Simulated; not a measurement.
Born–Oppenheimer molecular dynamics of a periodic cell of 35 atoms, Rb$_{4}$Be$_{8}$B$_{4}$O$_{12}$F$_{7}$ (host RbBe2BO3F2, host structure R32, one F atom removed). It goes on from the last frame of an earlier run, with new velocities.

These are results of DFT PBE, scalar-relativistic, plane waves, PAW, not measurements. Settings: accuracy low, cutoff 420 eV, k mesh 1x1x1, fermi-dirac smearing 0.05 eV, no spin polarisation.

```
ensemble        : NVT, Langevin thermostat
time step       : 1 fs
steps asked     : 150
set temperature : 1440 K
friction        : 0.005 /fs
seed            : 261568
```

First frame:

```xyz
35
Lattice="-4.5618 -2.6338 6.9579 4.5618 -2.6338 6.9579 0.0000 5.2675 6.9579" Properties=species:S:1:pos:R:3
Rb -0.216 -0.021 -0.013
Be -0.005 0.126 4.122
Be -0.056 0.103 16.898
B -0.161 0.030 10.105
O 0.654 -1.155 10.036
O -1.510 -0.007 10.073
O 0.541 1.149 10.373
F -0.111 0.104 5.650
F -0.244 0.318 15.454
Rb 0.278 -2.307 6.841
Be 0.058 -2.467 10.681
Be -0.030 2.625 9.957
B -0.079 2.786 3.477
O 0.689 1.536 3.672
O 3.095 -0.039 10.485
O -3.876 1.248 10.161
F 0.329 2.819 8.449
Rb -2.045 1.127 6.994
Be -2.341 1.301 10.756
Be 2.337 -1.403 9.864
B 2.380 -1.324 3.838
O 3.092 2.771 10.849
O 0.958 -1.218 3.874
O -1.438 -2.726 10.851
F -2.287 1.162 12.370
F 2.556 -1.389 8.334
Rb 1.970 1.248 6.827
Be 2.235 1.273 10.979
Be -2.390 -1.327 10.026
B -2.196 -1.374 3.558
O -1.604 2.653 10.676
O 0.957 -3.892 10.431
O -1.560 -0.125 3.516
F 2.112 1.088 12.540
F -2.172 -2.020 8.621
```

(1) What does the run give?

(2) What happens to the structure?

(3) How do temperature and energy run in time?

Results:

(1) All steps were run.

```
steps done                                               : 150
time covered                                             : 150 fs
mean temperature over the second half                    : 1119 K
spread of the potential energy over the second half      : 6.7 meV per atom
mean potential energy of the second half above the start : 49.5 meV per atom
```

The mean temperature of the second half is 22 % below the set value. A run of 0.15 ps of so small a system gives no equilibrium averages. Limits of this set-up: coarse k mesh, odd electron count without spin, low accuracy level.

(2) Mean squared displacements from the first frame to the last, about the centre of mass: Rb 0.48 Å², Be 0.16 Å², B 0.21 Å², O 0.24 Å², F 0.78 Å². The details hang on the random start.

(3) 
```
time (fs)  T (K)  potential energy less start (eV)
      0.0   1399                             0.000
      7.0   1186                             1.573
     14.0    981                             2.631
     21.0   1176                             1.787
     28.0   1206                             1.429
     35.0   1142                             1.618
     42.0   1075                             2.012
     49.0    927                             2.773
     56.0   1067                             1.952
     63.0   1176                             1.415
     70.0   1273                             1.113
     77.0   1232                             1.665
     84.0   1237                             1.604
     91.0   1089                             1.919
     98.0   1170                             1.899
    105.0   1257                             1.356
    112.0   1123                             1.650
    119.0   1087                             1.396
    126.0    996                             1.820
    133.0    990                             1.874
    140.0   1055                             1.888
    147.0   1078                             1.947
```

The run took 12 min on 1 thread of Arm Neoverse V2, on a shared host, peak memory 0.6 GiB.
